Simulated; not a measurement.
# ThPb3 (AuCu3 type): how the settings move a single-point run, part 2 of 2

Aim: see which settings change the result for ThPb3 (AuCu3 type), by how much, and at what cost.

Reference level DFT PBE, scalar-relativistic, plane waves, PAW. Earlier steps stand in the parts before.

**5. Variant: starting moments, spin_polarized true**

Contents of input.yaml:

```yaml
crystal:
  lattice:
    - [4.8549982128, 0.0, 0.0]
    - [0.0, 4.8549982128, 0.0]
    - [0.0, 0.0, 4.8549982128]
  atoms:
    - { symbol: Th, position: [0.0, 0.0, 0.0], spin: 0.2 }
    - { symbol: Pb, position: [0.0, 0.5, 0.5], spin: 0.2 }
    - { symbol: Pb, position: [0.5, 0.5, 0.0], spin: 0.2 }
    - { symbol: Pb, position: [0.5, 0.0, 0.5], spin: 0.2 }
basis:
  ecutwfc: 420
  ecutrho_ratio: 4
kpoints:
  mp_grid: { grid: [6, 6, 6] }
hamiltonian:
  xc: pbe
scf:
  occupations: { method: gaussian, width: 0.05 }
output:
  forces: true
  stress: true
magnetization:
  spin_polarized: true
```

Started as:

```console
> dft run input.yaml --threads 4 --pin off --max-ram 6144MiB --backend cpu --events-out ev --progress --plain --runs-dir out
```

Log:

```text
Warning: where an SCF of this run starts from atoms to list the orders of its open shells, Th (site 0, from 0) starts with 0.37 μB on its 5f shell, in the place of the 0.20 μB that the deck gives it: an open f shell starts with all that it can hold by Hund's first rule. To start from spheres of the given moment, type scf.initial_density.shell_occupations: []
Warning: RAYON_NUM_THREADS=4 ignored (pool sized by the plan → 4); use --threads N
Engine: dft, aarch64-unknown-linux-gnu
Pseudopotentials: kind: paw
Pseudopotential: Th, paw, valence charge 12, recommended cutoff 420 eV (normal), Th.paw
Pseudopotential: Pb, paw, valence charge 14, recommended cutoff 420 eV (normal), Pb.paw
Functional definition: PBE
  parameter kappa = 0.804
  parameter beta = 0.06672455060314922
  exchange = pbe_x(kappa = kappa, mu = beta*pi^2/3)
  correlation = pbe_c(beta = beta)
Crystal: 4 atoms, lattice volume = 114.437 Å³
Basis set: ecut = 420 eV, 2205 PW (Γ), exchange–correlation on 72×72×72 points (8 copies of the dense FFT grid, shifted against one another)
Bands: 33, of which v1, the nominal top of the filled ones, is band 27 counted from 1 (26 counted from 0)
Symmetry: 48 space group operations
Space group: Pm-3m (ITA 221), of the structure as read, at distance tolerance 4.9e-5 Å
Magnetic group: BNS 221.92 (UNI 1594), of the structure as read, at distance tolerance 4.9e-5 Å
k-points: 20 of 216
Non-local potential: Th, projectors of the file, l = 0: 3, l = 1: 2, l = 2: 2, l = 3: 3
Non-local potential: Pb, projectors of the file, l = 0: 2, l = 1: 2, l = 2: 2, l = 3: 2
PAW form: soft (Blöchl's): semilocal exchange-correlation on the pseudo side does not see the compensation charge
PAW one-centre angular grid: Th, 590 points (default); XC on 64 Gauss nodes
PAW one-centre angular grid: Pb, 590 points (default); XC on 64 Gauss nodes
Initial density: superposition of atomic densities (chi_scale 0.1, normalization cell, long waves kept (reshape's long-wave potential 0.00 eV rms))
Starting moments: Σ|m| = 0.8 μB on 4 of 4 sites
Initial wavefunctions: pseudopotential atomic-orbital guess
Functional: x = pbe(κ = 0.804, μ = 0.2195149727645171), c = pbe(β = 0.06672455060314922)
SCF iter   1: F=—  HF=-48954.564447 eV  |F-HF|=—  |Δ(HF+E_count)|=         —  Δρ=2.25e-2 (↑1.97e-2 ↓2.25e-2)  dr2=5.78e0  dr2_m=5.10e-2  M=0.102 μB ∫|m|=0.127 μB  β_m=0.30  ethr=3.10e-3  ⟨swp⟩=5.6  Hψ=5121  notcnv=0
Mixer restart at iter 1: flushing history
preconditioner: auto → Resta (q_TF=auto, 2.407 Å⁻¹)  ε∞=4.1  [insulator: Δε(μ)=0.064 eV  Ē_g=14.215 eV  σ=0.050 eV  W_gap=0.61  n_scr=26 (ndim 8)  ℏωp=25.0 eV  f_vac=0.000  D(μ)=2.29/eV (n_scr^D=18)  ε∞_Penn≈4.1]
spin=Collinear: Resta preconditioning applied to the charge; magnetization (m = ρ↑ − ρ↓) channel mixes plain (no charge-response kernel on spin).
SCF iter   2: F=—  HF=-48953.986787 eV  |F-HF|=—  |Δ(HF+E_count)|=   5.78e-1  Δρ=1.25e-2 (↑1.18e-2 ↓1.25e-2)  dr2=1.54e0  dr2_m=2.95e-2  M=0.115 μB ∫|m|=0.124 μB  β_m=0.45  ethr=3.10e-3  ⟨swp⟩=4.0  Hψ=2863  notcnv=0  defer=49
preconditioner: auto → Kerker (q_TF=auto, 2.407 Å⁻¹)  [metal: Δε(μ)=0.046 eV  Ē_g=13.995 eV  σ=0.050 eV  W_gap=0.41  n_scr=26 (ndim 8)  ℏωp=25.0 eV  f_vac=0.000  D(μ)=2.59/eV (n_scr^D=18)]
spin=Collinear: Kerker preconditioning applied to the charge; magnetization (m = ρ↑ − ρ↓) channel mixes plain (no charge-response kernel on spin).
SCF iter   3: F=—  HF=-48953.727443 eV  |F-HF|=—  |Δ(HF+E_count)|=   2.59e-1  Δρ=4.92e-3 (↑4.92e-3 ↓3.78e-3)  dr2=9.87e-2  dr2_m=3.75e-3  M=0.087 μB ∫|m|=0.088 μB  β_m=0.70  ethr=2.85e-3  ⟨swp⟩=4.5  Hψ=2826  notcnv=0  defer=53
SCF iter   4: F=—  HF=-48953.806702 eV  |F-HF|=—  |Δ(HF+E_count)|=   7.93e-2  Δρ=1.49e-3 (↑1.49e-3 ↓1.28e-3)  dr2=1.53e-2  dr2_m=7.91e-5  M=0.030 μB ∫|m|=0.031 μB  β_m=0.76  ethr=1.83e-4  ⟨swp⟩=3.3  Hψ=2942  notcnv=0  defer=48
SCF iter   5: F=—  HF=-48953.805089 eV  |F-HF|=—  |Δ(HF+E_count)|=   1.61e-3  Δρ=3.92e-4 (↑3.76e-4 ↓3.92e-4)  dr2=1.14e-3  dr2_m=1.16e-5  M=0.011 μB ∫|m|=0.014 μB  β_m=0.88  ethr=2.84e-5  ⟨swp⟩=2.7  Hψ=2597  notcnv=0  defer=48
SCF iter   6: F=—  HF=-48953.805477 eV  |F-HF|=—  |Δ(HF+E_count)|=   3.88e-4  Δρ=1.35e-4 (↑1.35e-4 ↓1.34e-4)  dr2=1.29e-4  dr2_m=3.46e-7  M=0.003 μB ∫|m|=0.003 μB  β_m=0.94  ethr=2.11e-6  ⟨swp⟩=2.1  Hψ=1845  notcnv=0  defer=48
SCF iter   7: F=—  HF=-48953.805543 eV  |F-HF|=—  |Δ(HF+E_count)|=   6.61e-5  Δρ=3.25e-5 (↑3.25e-5 ↓3.21e-5)  dr2=5.28e-6  dr2_m=5.16e-8  M=0.001 μB ∫|m|=0.001 μB  β_m=0.97  ethr=2.39e-7  ⟨swp⟩=2.0  Hψ=2396  notcnv=0  defer=48
SCF iter   8: F=—  HF=-48953.805547 eV  |F-HF|=—  |Δ(HF+E_count)|=   3.44e-6  Δρ=1.02e-5 (↑1.00e-5 ↓1.02e-5)  dr2=4.00e-7  dr2_m=2.79e-9  M=0.000 μB ∫|m|=0.000 μB  β_m=0.99  ethr=9.78e-9  ⟨swp⟩=2.0  Hψ=2209  notcnv=0  defer=48
SCF iter   9: F=—  HF=-48953.805547 eV  |F-HF|=—  |Δ(HF+E_count)|=   6.02e-7  Δρ=4.41e-6 (↑4.41e-6 ↓2.63e-6)  dr2=1.01e-7  dr2_m=1.80e-9  M=0.000 μB ∫|m|=0.000 μB  β_m=0.99  ethr=7.40e-10  ⟨swp⟩=2.0  Hψ=2158  notcnv=0  defer=48
SCF iter  10: F=—  HF=-48953.805547 eV  |F-HF|=—  |Δ(HF+E_count)|=   7.71e-9  Δρ=5.63e-7 (↑4.54e-7 ↓5.63e-7)  dr2=1.87e-9  dr2_m=3.13e-11  M=-0.000 μB ∫|m|=0.000 μB  β_m=1.00  ethr=1.87e-10  ⟨swp⟩=2.0  Hψ=2399  notcnv=0  defer=48
SCF iter  11: F=-48953.805547 eV  HF=-48953.805547 eV  |F-HF|=2.33e-10  |Δ(HF+E_count)|=   2.42e-9  Δρ=1.85e-7 (↑1.85e-7 ↓1.81e-7)  dr2=3.32e-10  dr2_m=1.50e-12  M=-0.000 μB ∫|m|=0.000 μB  ethr=3.45e-12  ⟨swp⟩=1.1  Hψ=3829  notcnv=0
SCF 1 converged in 11 iterations: F = -48953.805547 eV  dr2 = 3.32e-10
WARN: the starting moments were not kept: the SCF closed with an absolute magnetisation of 5.5e-6 μB, where they sum to 0.8 μB in size (4 sites). That is at most 0.1 of that sum. Measured as dr2_m measures the in/out step, that magnetisation stands 9.1e-13 eV from none, at or under the dr2_threshold of 1.0e-7 eV: it is no larger than a step whose dr2_m would equal this threshold. The system may hold no moment; this SCF shows only that its start led to no more than that. To try another start: raise the starting moments (crystal.atoms[].spin, magnetization.per_species, magnetization.initial_magnetization, or on a non-collinear deck that types none of these the spinor_matrix: blocks that start its atoms; where the total moment is fixed, keep their sum and leave initial_magnetization as it is; typed ones take the place of any that the run laid by itself, positive ones on a crystal's lanthanoids without a Hubbard term where scf.initial_density.shell_occupations: [] is typed) or, if the notice of its spin-set hold's release reads "site moments contracting" or "site moments show no strong build", lengthen the hold (scf.mixing.spin_hold: { on: { confirm: 4 } }). Each may lead to a state that holds a moment. A second SCF, from the converged charge density, with the starting moments and any scf.initial_density.shell_occupations laid on it anew, would have followed, and was not run: the deck does not ask for one (magnetization.retry_lost_moments is false, the default). To let it run, set magnetization.retry_lost_moments: true and run the deck again, where that key's refused combinations let it; where memory then withholds it, that run's warning says so.
SCF converged after 11 iterations
Magnetization: -0.0000 μB (27.0000 up, 27.0000 down)
Absolute magnetization: 0.0000 μB (∫|ρ↑−ρ↓|, with the PAW one-centre terms)
Spin contamination: 0.0000 ħ² per cell (⟨S²⟩ above its minimum at these occupations)
Per-site moments (μB) at R_I (Å): [(-1.637510899402217e-6, 1.4161133905542727), (-5.671039310970808e-7, 1.4161133905542727), (-5.671039311411937e-7, 1.4161133905542727), (-5.671039314786897e-7, 1.4161133905542727)]
Free energy (F): -48953.805547 eV
Harris-Foulkes:  -48953.805547 eV  (|F-HF|=2.33e-10)
Internal energy: -48953.798747 eV  (E = F + TS)
E sigma→0 (E₀):  -48953.802147 eV
Entropy (-TS):   -0.006801 eV (-1.700 meV/atom)
Fermi energy:    13.448148 eV
--- Per-component energies (eV) ---
  E_band       = -36.436246
  E_kinetic    = 1098.892540
  E_local      = -3237.576836  (includes V_loc(G=0)·N_el)
  E_nonlocal   = 1209.965862
  E_hartree    = 1265.412667
  E_xc         = -1050.265573
  E_vxc        = -574.698609  (∫ρ·V_xc dr)
  E_paw        = -43273.565881  (= ΣΔE_a)
  E_vpaw       = -1063.844591  (= ΣTr[D̂ρ^β])
  E_aug_tail   = 0.000146  (compensation charges beyond the density's cutoff)
  E_ewald      = -4966.661673
  E_smearing   = -0.006801  (= −TS)
  E_closure    = 0.000000  (closes the sum)
  Σ components = -48953.805547   (vs F -48953.805547, Δ=0.00e0)
--- Forces (eV/Å), atoms counted from 1 ---
  atom   1  Th    -0.00000000    -0.00000000     0.00000000
  atom   2  Pb     0.00000000     0.00000000    -0.00000000
  atom   3  Pb     0.00000000    -0.00000000    -0.00000000
  atom   4  Pb    -0.00000000    -0.00000000    -0.00000000
  max |Σ_I F_I| component: 4.61e-29 eV/Å
--- Stress (GPa, compression-positive) ---
        2.519396       0.000000       0.000000
        0.000000       2.519396       0.000000
        0.000000      -0.000000       2.519396
  P = ⅓ Tr σ = 2.5194 GPa (25.194 kbar)
```

It took 3.7 s on 4 threads of Arm Neoverse V1, shared host; peak memory 0.52 GiB.

With the changed spin polarisation the energy stays within 0.5 meV/atom: no moment survives, so both runs end on the same non-magnetic state.

**6. All runs together**

The summary covers parts 1 to 2.

| run | ending | energy change | pressure (GPa) | gap (eV) | force (eV/Å) | cycles | time |
| --- | --- | --- | --- | --- | --- | --- | --- |
| reference | converged | 0 | 2.5 | 0.00 | 0.00 | 6 | 1.4 s |
| 1: preconditioner kerker_dos | converged | 0.0 meV/atom | 2.5 | 0.00 | 0.00 | 7 | 1.3 s |
| 2: mp_grid.grid [2, 2, 2], n_extra_bands 8 | converged | +313.4 meV/atom | 5.4 | 0.00 | 0.00 | 9 | 0.68 s |
| 3: starting moments, spin_polarized true | converged | 0.0 meV/atom | 2.5 | 0.00 | 0.00 | 11 | 3.7 s |

Times don't compare one to one where runs were asked for different outputs or read a saved state (see the inputs); cycles may leave out searches for a lower state.

Residual by cycle in the longest SCF loop of each run; runs are numbered as in the table. The quantity is the density residual dr2, in eV.

```
cycle  reference   run 1    run 2    run 3
    1     0.0393  0.0388     0.35     5.78
    2     7.2e-4  0.0112   0.0371     1.54
    3     2.3e-4  3.3e-4  0.00865   0.0987
    4     7.1e-6  4.4e-5   7.8e-4   0.0153
    5     3.0e-7  1.3e-5   5.6e-4  0.00114
    6     9.1e-9  7.2e-7   1.2e-4   1.3e-4
    7          -  5.7e-8   8.5e-6   5.3e-6
    8          -       -   2.2e-7   4.0e-7
    9          -       -   1.2e-8   1.0e-7
   10          -       -        -   1.9e-9
   11          -       -        -  3.3e-10
```

Of the converged runs whose energies compare with the reference's, «mp_grid.grid [2, 2, 2], n_extra_bands 8» moves the energy most (+313.4 meV/atom).
